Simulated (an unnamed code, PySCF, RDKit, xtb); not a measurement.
# Isomers of C2H9AlSe, a sample narrowed down, part 2 of 3

A sample of isomers of C2H9AlSe is drawn. Aim: find which of them has the lowest free energy at 298.15 K, then its properties. The sample is small against all isomers, and the most stable one of this formula need not be in it.

xtb, the unnamed code and PySCF; isolated molecules.

## Step 6: After refinement

```
label     spin  r2SCAN-D4/def2-SVP (kcal/mol)  PBE0-D4/def2-SVP, relaxed (kcal/mol)  time
c424b  singlet                            0.0                                   0.0  45 s
c567a  singlet                            7.0                                   7.0  80 s
c944a  singlet                           10.2                                  11.0  37 s
c944b  singlet                           10.6                                  11.2  72 s
```

c424b: Bond lengths: C1–Al3 1.974 Å, C2–Al3 1.975 Å, Al3–Se4 2.718 Å, C1–H5 1.103 Å, C1–H6 1.103 Å, C1–H7 1.105 Å, Al3–H8 1.607 Å, C2–H9 1.103 Å, C2–H10 1.104 Å, C2–H11 1.105 Å, Se4–H12 1.472 Å, Se4–H13 1.471 Å. Some angles: C1–Al3–C2 119.4°, C1–Al3–Se4 97.5°, C2–Al3–Se4 100.0°, C1–Al3–H8 118.4°, C2–Al3–H8 118.0°, Se4–Al3–H8 92.9°, Al3–C1–H5 113.1°, Al3–C1–H6 113.1°, Al3–C1–H7 109.7°, Al3–C2–H9 113.1°.

c567a: Bond lengths: C1–Al3 1.977 Å, C2–Se4 1.946 Å, Al3–Se4 2.640 Å, C1–H5 1.105 Å, C1–H6 1.103 Å, C1–H7 1.103 Å, Al3–H8 1.603 Å, Al3–H9 1.608 Å, Se4–H10 1.473 Å, C2–H11 1.098 Å, C2–H12 1.096 Å, C2–H13 1.097 Å. Some angles: C1–Al3–Se4 102.0°, C2–Se4–Al3 97.9°, C1–Al3–H8 118.6°, C1–Al3–H9 118.3°, Se4–Al3–H8 97.6°, Se4–Al3–H9 93.1°, Al3–C1–H5 109.5°, Al3–C1–H6 113.8°, Al3–C1–H7 112.6°, C2–Se4–H10 96.1°.

c944a: Bond lengths: C1–C2 1.527 Å, C2–Al3 1.982 Å, Al3–Se4 2.687 Å, C1–H5 1.103 Å, C1–H6 1.104 Å, C1–H7 1.105 Å, C2–H8 1.106 Å, C2–H9 1.108 Å, Al3–H10 1.603 Å, Al3–H11 1.605 Å, Se4–H12 1.472 Å, Se4–H13 1.472 Å. Some angles: C1–C2–Al3 116.9°, C2–Al3–Se4 101.4°, C1–C2–H8 110.6°, C1–C2–H9 109.3°, Al3–C2–H8 109.4°, Al3–C2–H9 105.6°, C2–C1–H5 111.7°, C2–C1–H6 113.0°, C2–C1–H7 112.1°, C2–Al3–H10 118.8°.

c944b: Bond lengths: C1–C2 1.528 Å, C2–Al3 1.981 Å, Al3–Se4 2.700 Å, C1–H5 1.103 Å, C1–H6 1.104 Å, C1–H7 1.105 Å, C2–H8 1.105 Å, C2–H9 1.107 Å, Al3–H10 1.605 Å, Al3–H11 1.604 Å, Se4–H12 1.471 Å, Se4–H13 1.471 Å. Some angles: C1–C2–Al3 116.3°, C2–Al3–Se4 97.5°, C1–C2–H8 110.4°, C1–C2–H9 109.3°, Al3–C2–H8 109.4°, Al3–C2–H9 106.2°, C2–C1–H5 111.9°, C2–C1–H6 112.9°, C2–C1–H7 112.0°, C2–Al3–H10 118.5°.

## Step 7: Harmonic analysis of the finalists

The lowest few in one piece go on as finalists. In this search the thermal terms come from GFN2-xTB at its own nearest minimum. The first, c424b:

The input, start.xyz:

```xyz
13
c424b
C     -1.481036    -1.356135     0.959078
C      0.343408    -0.183540    -1.671859
Al    -1.115275     0.062894    -0.363549
Se     0.062700     1.832766     1.329719
H     -2.098020    -1.010647     1.805434
H     -0.563438    -1.809429     1.371663
H     -2.043870    -2.177018     0.479378
H     -2.299103     1.083893    -0.736874
H      0.642351     0.754839    -2.168900
H      1.247476    -0.632301    -1.225351
H      0.019757    -0.869812    -2.475040
H      1.373190     1.169962     1.431800
H      0.554751     2.741432     0.282717
```

The run is started by

```sh
$ xtb start.xyz --gfn 2 --ohess tight
```

What it wrote (excerpt; [...] marks lines left out):

```text
[...]
         ::                     SUMMARY                     ::
         :::::::::::::::::::::::::::::::::::::::::::::::::::::
         :: total energy             -13.075353843088 Eh    ::
         :: gradient norm              0.000069174212 Eh/a0 ::
         :: HOMO-LUMO gap              3.217620235329 eV    ::
         ::.................................................::
         :: SCC energy               -13.209101130766 Eh    ::
         :: -> isotropic ES            0.036429281539 Eh    ::
         :: -> anisotropic ES          0.005970516084 Eh    ::
         :: -> anisotropic XC         -0.002630286302 Eh    ::
         :: -> dispersion             -0.007264625285 Eh    ::
         :: repulsion energy           0.133747287677 Eh    ::
         :: add. restraining           0.000000000000 Eh    ::
         :: total charge               0.000000000000 e     ::
         :::::::::::::::::::::::::::::::::::::::::::::::::::::
[...]
          | TOTAL ENERGY              -13.075353843088 Eh   |
          | TOTAL ENTHALPY            -12.976630830801 Eh   |
          | TOTAL FREE ENERGY         -13.025042402896 Eh   |
          | GRADIENT NORM               0.000069143402 Eh/α |
[...]
```

## Step 8: Zero-point energy and free-energy terms

As xtb prints them, at 298.15 K, with its own treatment of low modes:

```
label                     SMILES     spin  lowest mode (cm⁻¹)  zero-point (kcal/mol)  G − E (kcal/mol)
c424b  [CH3][AlH]([CH3])[SeH2] ‡  singlet                  63                   54.6              31.6
c567a    [CH3][AlH2][SeH][CH3] ‡  singlet                  76                   56.3              34.8
c944a   [CH3][CH2][AlH2][SeH2] ‡  singlet                  39                   55.3              33.3
c944b   [CH3][CH2][AlH2][SeH2] ‡  singlet                  17                   55.4              33.6
```

‡ marks the bonded skeleton alone, with all bonds drawn single: no Lewis structure was assigned that passes a check against the bond lengths.

## Step 9: Last filter: a higher level

Single points at CCSD(T)/def2-SVP + MP2/def2-TZVPP - MP2/def2-SVP on the refined geometries decide the order.

c424b, CCSD(T)/def2-SVP:

The input, input.yaml:

```yaml
crystal:
  periodic: [false, false, false]
  atoms:
    - {symbol: C, position_ang: [-1.481036, -1.356135, 0.959078]}
    - {symbol: C, position_ang: [0.343408, -0.183540, -1.671859]}
    - {symbol: Al, position_ang: [-1.115275, 0.062894, -0.363549]}
    - {symbol: Se, position_ang: [0.062700, 1.832766, 1.329719]}
    - {symbol: H, position_ang: [-2.098020, -1.010647, 1.805434]}
    - {symbol: H, position_ang: [-0.563438, -1.809429, 1.371663]}
    - {symbol: H, position_ang: [-2.043870, -2.177018, 0.479378]}
    - {symbol: H, position_ang: [-2.299103, 1.083893, -0.736874]}
    - {symbol: H, position_ang: [0.642351, 0.754839, -2.168900]}
    - {symbol: H, position_ang: [1.247476, -0.632301, -1.225351]}
    - {symbol: H, position_ang: [0.019757, -0.869812, -2.475040]}
    - {symbol: H, position_ang: [1.373190, 1.169962, 1.431800]}
    - {symbol: H, position_ang: [0.554751, 2.741432, 0.282717]}
basis:
  gaussian:
    orbitals: def2-SVP
magnetization:
  spin_polarized: false
  initial_magnetization: 0
correlation:
  method: ccsd_t
  frozen_orbitals: {Al: 5, C: 1, H: 0, Se: 9}
```

The run is started by

```sh
$ dft run input.yaml --threads 2 --pin off --max-ram 5220MiB --events-out events.jsonl --progress --plain --runs-dir runs
```

What it wrote (excerpt; [...] marks lines left out):

```text
Warning: RAYON_NUM_THREADS=2 ignored (pool sized by the plan → 2); use --threads N
Functional definition: HF
  name "HF"
[...]
1229 factors; integrals over basis functions are off by at most 1.1e-3 eV
[...]
mean field -74077.77372002 eV, -2722.3079724922 hartree, gradient 4.3e-6 eV, S^2 0.000000; 0 other end points of the search recorded, 0 dependent functions left out
16 core orbitals not correlated: weight in the atoms' cores, before any rotation towards them, 1.000 or more for the frozen orbitals, at most 0.000 for the correlated occupied ones
reference -74077.77372002 eV, -2722.3079724922 hartree; 18, 18 occupied and 89, 89 virtual orbitals, 1229 factors
second order -16.86390850 eV of doubles, -0.00000000 eV of singles
cycle   1  -17.86038791 eV  change    -1.0e0 eV  update   8.5e-2
[...]
cycle   8  -18.42554297 eV  change   -1.7e-5 eV  update   2.6e-5
perturbative correction -0.47181398 eV, -0.0173388440 hartree
Total energy: -74096.67107696 eV, -2723.0024375508 hartree
```

Wall time 21 s (2 threads of Arm Neoverse V1, shared host); peak memory 0.67 GiB.

## Step 10: c424b at MP2/def2-TZVPP

The input, input.yaml:

```yaml
crystal:
  periodic: [false, false, false]
  atoms:
    - symbol: C
      position_ang: [-1.481036, -1.356135, 0.959078]
    - symbol: C
      position_ang: [0.343408, -0.183540, -1.671859]
    - symbol: Al
      position_ang: [-1.115275, 0.062894, -0.363549]
    - symbol: Se
      position_ang: [0.062700, 1.832766, 1.329719]
    - symbol: H
      position_ang: [-2.098020, -1.010647, 1.805434]
    - symbol: H
      position_ang: [-0.563438, -1.809429, 1.371663]
    - symbol: H
      position_ang: [-2.043870, -2.177018, 0.479378]
    - symbol: H
      position_ang: [-2.299103, 1.083893, -0.736874]
    - symbol: H
      position_ang: [0.642351, 0.754839, -2.168900]
    - symbol: H
      position_ang: [1.247476, -0.632301, -1.225351]
    - symbol: H
      position_ang: [0.019757, -0.869812, -2.475040]
    - symbol: H
      position_ang: [1.373190, 1.169962, 1.431800]
    - symbol: H
      position_ang: [0.554751, 2.741432, 0.282717]
basis:
  gaussian: {orbitals: def2-TZVPP}
correlation: {method: mp2, frozen_orbitals: {Al: 5, C: 1, H: 0, Se: 9}}
```

The run is started by

```sh
$ dft run input.yaml --threads 2 --pin off --max-ram 5220MiB --events-out events.jsonl --progress --plain --runs-dir runs
```

What it wrote (excerpt; [...] marks lines left out):

```text
Warning: RAYON_NUM_THREADS=2 ignored (pool sized by the plan → 2); use --threads N
Functional definition: HF
  name "HF"
[...]
1615 factors; integrals over basis functions are off by at most 1.5e-3 eV
[...]
mean field -74090.55778489 eV, -2722.7777782109 hartree, gradient 6.4e-6 eV, S^2 0.000000; 0 other end points of the search recorded, 0 dependent functions left out
16 core orbitals not correlated: weight in the atoms' cores, before any rotation towards them, 1.000 or more for the frozen orbitals, at most 0.000 for the correlated occupied ones
reference -74090.55778489 eV, -2722.7777782109 hartree; 18, 18 occupied and 244, 244 virtual orbitals, 1615 factors
second order -20.29024071 eV of doubles, -0.00000000 eV of singles
Total energy: -74110.84802560 eV, -2723.5234308037 hartree
```

Wall time 9.3 s (2 threads of Arm Neoverse V1, shared host); peak memory 0.73 GiB.

## Step 11: c567a at CCSD(T)/def2-SVP

The input, input.yaml:

```yaml
crystal:
  periodic: [false, false, false]
  atoms:
    - {symbol: C, position_ang: [-1.407243, -1.338489, 0.849096]}
    - {symbol: C, position_ang: [1.397032, 0.432907, -0.964972]}
    - {symbol: Al, position_ang: [-2.004063, 0.214534, -0.219058]}
    - {symbol: Se, position_ang: [0.153584, 1.735659, -0.226447]}
    - {symbol: H, position_ang: [-2.238417, -2.058874, 0.950264]}
    - {symbol: H, position_ang: [-0.571811, -1.896955, 0.394013]}
    - {symbol: H, position_ang: [-1.111309, -1.059743, 1.874712]}
    - {symbol: H, position_ang: [-3.004243, 1.270534, 0.455228]}
    - {symbol: H, position_ang: [-2.017636, 0.077471, -1.821479]}
    - {symbol: H, position_ang: [0.558413, 1.558210, 1.178872]}
    - {symbol: H, position_ang: [1.120704, 0.326175, -2.021848]}
    - {symbol: H, position_ang: [1.279263, -0.530601, -0.455656]}
    - {symbol: H, position_ang: [2.423823, 0.808151, -0.879862]}
basis:
  gaussian:
    orbitals: def2-SVP
correlation:
  method: ccsd_t
  frozen_orbitals: {Al: 5, C: 1, H: 0, Se: 9}
```

The run is started by

```sh
$ dft run input.yaml --threads 2 --pin off --max-ram 5220MiB --events-out events.jsonl --progress --plain --runs-dir runs
```

What it wrote (excerpt; [...] marks lines left out):

```text
Warning: RAYON_NUM_THREADS=2 ignored (pool sized by the plan → 2); use --threads N
Functional definition: HF
  name "HF"
[...]
1228 factors; integrals over basis functions are off by at most 1.4e-3 eV
[...]
mean field -74077.46874005 eV, -2722.2967646850 hartree, gradient 4.9e-6 eV, S^2 0.000000; 0 other end points of the search recorded, 0 dependent functions left out
16 core orbitals not correlated: weight in the atoms' cores, before any rotation towards them, 1.000 or more for the frozen orbitals, at most 0.000 for the correlated occupied ones
reference -74077.46874005 eV, -2722.2967646850 hartree; 18, 18 occupied and 89, 89 virtual orbitals, 1228 factors
second order -16.82191239 eV of doubles, -0.00000000 eV of singles
cycle   1  -17.78574309 eV  change   -9.6e-1 eV  update   8.8e-2
[...]
cycle   8  -18.37917942 eV  change   -1.6e-5 eV  update   3.2e-5
perturbative correction -0.48263160 eV, -0.0177363842 hartree
Total energy: -74096.33055107 eV, -2722.9899234552 hartree
```

Wall time 21 s (2 threads of Arm Neoverse V1, shared host); peak memory 0.68 GiB.

## Step 12: Putting it together

Energies in kcal/mol from c424b; G adds the thermal terms to the CCSD(T)/def2-SVP + MP2/def2-TZVPP - MP2/def2-SVP energy. The columns left of the relaxed level are at the tight-binding geometries.

```
label                     SMILES     spin  GFN2-xTB  HF/STO-3G  r2SCAN-D4/def2-SVP  PBE0-D4/def2-SVP  HF/def2-SVP  MP2/def2-SVP  CCSD(T)/def2-SVP + MP2/def2-TZVPP - MP2/def2-SVP     G  share at equilibrium     T1
c424b  [CH3][AlH]([CH3])[SeH2] ‡  singlet       0.0        0.0                 0.0               0.0          0.0           0.0                                               0.0   0.0               100.0 %  0.008
c567a    [CH3][AlH2][SeH][CH3] ‡  singlet     -12.1        7.3                 7.0               7.0          7.0           8.0                                               6.7   9.8               < 0.1 %  0.008
c944a   [CH3][CH2][AlH2][SeH2] ‡  singlet      -7.1       11.6                10.2              11.0         10.7          10.8                                              13.0  14.7               < 0.1 %  0.008
c944b   [CH3][CH2][AlH2][SeH2] ‡  singlet      -8.3       12.2                10.6              11.2         10.5          10.7                                              13.0  15.0               < 0.1 %  0.008
```

‡ marks the bonded skeleton alone, with all bonds drawn single: no Lewis structure was assigned that passes a check against the bond lengths.

Lowest found: c424b, `[CH3][AlH]([CH3])[SeH2]` ‡, a singlet. Bond lengths: C1–Al3 1.974 Å, C2–Al3 1.975 Å, Al3–Se4 2.718 Å, C1–H5 1.103 Å, C1–H6 1.103 Å, C1–H7 1.105 Å, Al3–H8 1.607 Å, C2–H9 1.103 Å, C2–H10 1.104 Å, C2–H11 1.105 Å, Se4–H12 1.472 Å, Se4–H13 1.471 Å. Some angles: C1–Al3–C2 119.4°, C1–Al3–Se4 97.5°, C2–Al3–Se4 100.0°, C1–Al3–H8 118.4°, C2–Al3–H8 118.0°, Se4–Al3–H8 92.9°, Al3–C1–H5 113.1°, Al3–C1–H6 113.1°, Al3–C1–H7 109.7°, Al3–C2–H9 113.1°.

```xyz
13

C    -1.4810   -1.3561    0.9591
C     0.3434   -0.1835   -1.6719
Al   -1.1153    0.0629   -0.3635
Se    0.0627    1.8328    1.3297
H    -2.0980   -1.0106    1.8054
H    -0.5634   -1.8094    1.3717
H    -2.0439   -2.1770    0.4794
H    -2.2991    1.0839   -0.7369
H     0.6424    0.7548   -2.1689
H     1.2475   -0.6323   -1.2254
H     0.0198   -0.8698   -2.4750
H     1.3732    1.1700    1.4318
H     0.5548    2.7414    0.2827
```

‡ marks the bonded skeleton alone, with all bonds drawn single: no Lewis structure was assigned that passes a check against the bond lengths.

## Step 13: Density, orbitals and dipole (PBE0/def2-TZVPD)

The input, input.yaml:

```yaml
crystal:
  periodic: [false, false, false]
  atoms:
    - {symbol: C, position_ang: [-1.481036, -1.356135, 0.959078]}
    - {symbol: C, position_ang: [0.343408, -0.183540, -1.671859]}
    - {symbol: Al, position_ang: [-1.115275, 0.062894, -0.363549]}
    - {symbol: Se, position_ang: [0.062700, 1.832766, 1.329719]}
    - {symbol: H, position_ang: [-2.098020, -1.010647, 1.805434]}
    - {symbol: H, position_ang: [-0.563438, -1.809429, 1.371663]}
    - {symbol: H, position_ang: [-2.043870, -2.177018, 0.479378]}
    - {symbol: H, position_ang: [-2.299103, 1.083893, -0.736874]}
    - {symbol: H, position_ang: [0.642351, 0.754839, -2.168900]}
    - {symbol: H, position_ang: [1.247476, -0.632301, -1.225351]}
    - {symbol: H, position_ang: [0.019757, -0.869812, -2.475040]}
    - {symbol: H, position_ang: [1.373190, 1.169962, 1.431800]}
    - {symbol: H, position_ang: [0.554751, 2.741432, 0.282717]}
basis:
  gaussian: {orbitals: def2-TZVPD}
hamiltonian: {xc: pbe0}
output: {forces: true, orbitals: {seedname: orbitals}}
```

The run is started by

```sh
$ dft run input.yaml --threads 2 --pin off --max-ram 5220MiB --events-out events.jsonl --progress --plain --runs-dir runs
```

What it wrote (excerpt; [...] marks lines left out):

```text
Warning: RAYON_NUM_THREADS=2 ignored (pool sized by the plan → 2); use --threads N
Functional definition: PBE0
  name "PBE0"
[...]
1554 factors; their error is unknown
[...]
mean field -74155.07956385 eV, -2725.1489098531 hartree, gradient 2.1e-5 eV, S^2 0.000000; 0 other end points of the search recorded, 0 dependent functions left out
[...]
reference -74155.07961622 eV, -2725.1489117779 hartree; 34, 34 occupied and 221, 221 virtual orbitals, 1554 factors
[...]
Atom 8 at     0.642351     0.754839    -2.168900 Å, force    -0.073564    -0.230719     0.134846 eV/Å
Atom 9 at     1.247476    -0.632301    -1.225351 Å, force    -0.224693     0.121572    -0.108527 eV/Å
Atom 10 at     0.019757    -0.869812    -2.475040 Å, force     0.077974     0.159482     0.187125 eV/Å
Atom 11 at     1.373190     1.169962     1.431800 Å, force    -0.042746     0.036224    -0.009393 eV/Å
Atom 12 at     0.554751     2.741432     0.282717 Å, force    -0.008632    -0.038936     0.040020 eV/Å
Dipole moment:     0.481344     0.331360     0.299795 e Å
```

It took 14 s on 2 threads of Arm Neoverse V1, shared host; peak memory 0.85 GiB.

## Step 14: Electronic excitations (TD-CAM-B3LYP/def2-SVPD)

An in-house driver calls PySCF's response routines at TD-CAM-B3LYP/def2-SVPD; it has no typed input.

What it wrote:

```text
coarse grid: 46296 points
cycle   1  E = -2725.2039766906  dE = -1.026e+00  |g| = 4.598e-01  |ddm| = 3.818e+00
cycle   2  E = -2725.2234692417  dE = -1.949e-02  |g| = 3.983e-01  |ddm| = 1.008e+00
cycle   3  E = -2725.2635286082  dE = -4.006e-02  |g| = 2.951e-02  |ddm| = 4.763e-01
cycle   4  E = -2725.2638174028  dE = -2.888e-04  |g| = 1.099e-02  |ddm| = 6.954e-02
cycle   5  E = -2725.2638570942  dE = -3.969e-05  |g| = 1.394e-03  |ddm| = 2.033e-02
cycle   6  E = -2725.2638580224  dE = -9.283e-07  |g| = 2.569e-04  |ddm| = 3.767e-03
final grid: 95728 points
cycle   7  E = -2725.2638759207  dE = -8.263e-08  |g| = 1.448e-04  |ddm| = 3.923e-03
cycle   8  E = -2725.2638759263  dE = -5.667e-09  |g| = 1.120e-04  |ddm| = 6.101e-04
cycle   9  E = -2725.2638759289  dE = -2.586e-09  |g| = 1.565e-05  |ddm| = 1.792e-04
cycle  10  E = -2725.2638759290  dE = -1.096e-10  |g| = 6.024e-06  |ddm| = 5.172e-05
converged SCF energy = -2725.2638759290

Static polarisability (au): isotropic 85.217, principal 77.659 85.107 92.883

Singlet excitations
state   eV       nm        f      main configurations
  1   5.8570    211.7   0.00048   H-2->L+1 0.92
  2   6.2311    199.0   0.02132   H->L 0.71, H-2->L 0.13
  3   6.3045    196.7   0.01309   H->L+1 0.74, H-2->L 0.11
  4   6.3570    195.0   0.03819   H-1->L+1 0.79, H-1->L 0.09
  5   6.3891    194.1   0.02034   H-2->L 0.59, H->L 0.19
  6   6.4365    192.6   0.02269   H-1->L 0.74
  7   6.7026    185.0   0.00932   H->L+2 0.74
  8   6.8626    180.7   0.00224   H-1->L+2 0.73, H-1->L+7 0.09

Triplet excitations (Tamm-Dancoff, eV): 5.4045 5.8623 6.0718
```

The roots found:

```
excited state  energy (eV)  strength
            1        5.857    0.0005
            2        6.231    0.0213
            3        6.304    0.0131
            4        6.357    0.0382
            5        6.389    0.0203
            6        6.436    0.0227
            7        6.703    0.0093
            8        6.863    0.0022
```

(Part 2 of 3 ends here.)
